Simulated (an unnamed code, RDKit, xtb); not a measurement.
**Isomers of C3H8O3Si, a sample narrowed down**

A sample of isomers of C3H8O3Si is drawn. Aim: find which of them has the lowest free energy at 298.15 K, then its properties. The sample is small against all isomers, and the most stable one of this formula need not be in it.

The funnel: GFN2-xTB relaxations, single points with a density functional, relaxations at PBE0-D3(BJ)/def2-SVP, harmonic vibrations (at GFN2-xTB), and a last energy at a higher level. All values are calculated.

**1. Drawing up candidates**

Isomers were taken from a list of plausible structures; this is a sample, not all of them. That gives 14 candidates.

| label | SMILES | spin |
| --- | --- | --- |
| c177 | CO[SiH2]OC(C)=O | singlet |
| c179 | C=C(OC)O[SiH2]O | singlet |
| c188 | CO[C@@H]1OC[SiH2]O1 | singlet |
| c214 | CC(=O)OCO[SiH3] | singlet |
| c304 | C[C@H]([SiH2]O)C(=O)O | singlet |
| c357 | CO[SiH]1OCCO1 | singlet |
| c563 | CO[Si@H](C)OC=O | singlet |
| c609 | CO[SiH](C=O)OC | singlet |
| c671 | COC(=O)O[SiH2]C | singlet |
| c798 | CO[C@@H]1OCO[SiH2]1 | singlet |
| c803 | C=CO[Si@H](O)OC | singlet |
| c806 | O[SiH]1OCCCO1 | singlet |
| c832 | C[C@@H]1OCO[SiH2]O1 | singlet |
| c849 | O[Si](O)(O)C1CC1 | singlet |

Candidates are built by distance geometry, with a force field where one applies, in up to four conformers (letters a to d).

Q: Predict the outcome of this search (final energies at CCSD(T)/def2-SVP + MP2/def2-TZVPP - MP2/def2-SVP).

| quantity | value |
| --- | --- |
| lowest structure found | O[Si](O)(O)C1CC1, singlet |
| next finalist | O[SiH]1OCCCO1, singlet, 11.0 kcal/mol higher in G |
| share at equilibrium, among the finalists | 100.0 % |

The lowest structure found is `O[Si](O)(O)C1CC1`. Among the finalists first place is clear (11.0 kcal/mol); structures outside the list aren't covered. r2SCAN-D4/def2-SVP, PBE0-D3(BJ)/def2-SVP, HF/def2-SVP and MP2/def2-SVP already put its bonding pattern lowest among the structures in one piece; GFN2-xTB and HF/STO-3G favour the singlet O[SiH]1OCCCO1. 2 minima inside the window were never screened. The search is not exhaustive (a finite list of starts, one conformer a finalist), so a lower isomer can't be ruled out. Only 14 drawn patterns were tried, so whole families of isomers are missing, and the result ranks this sample alone.
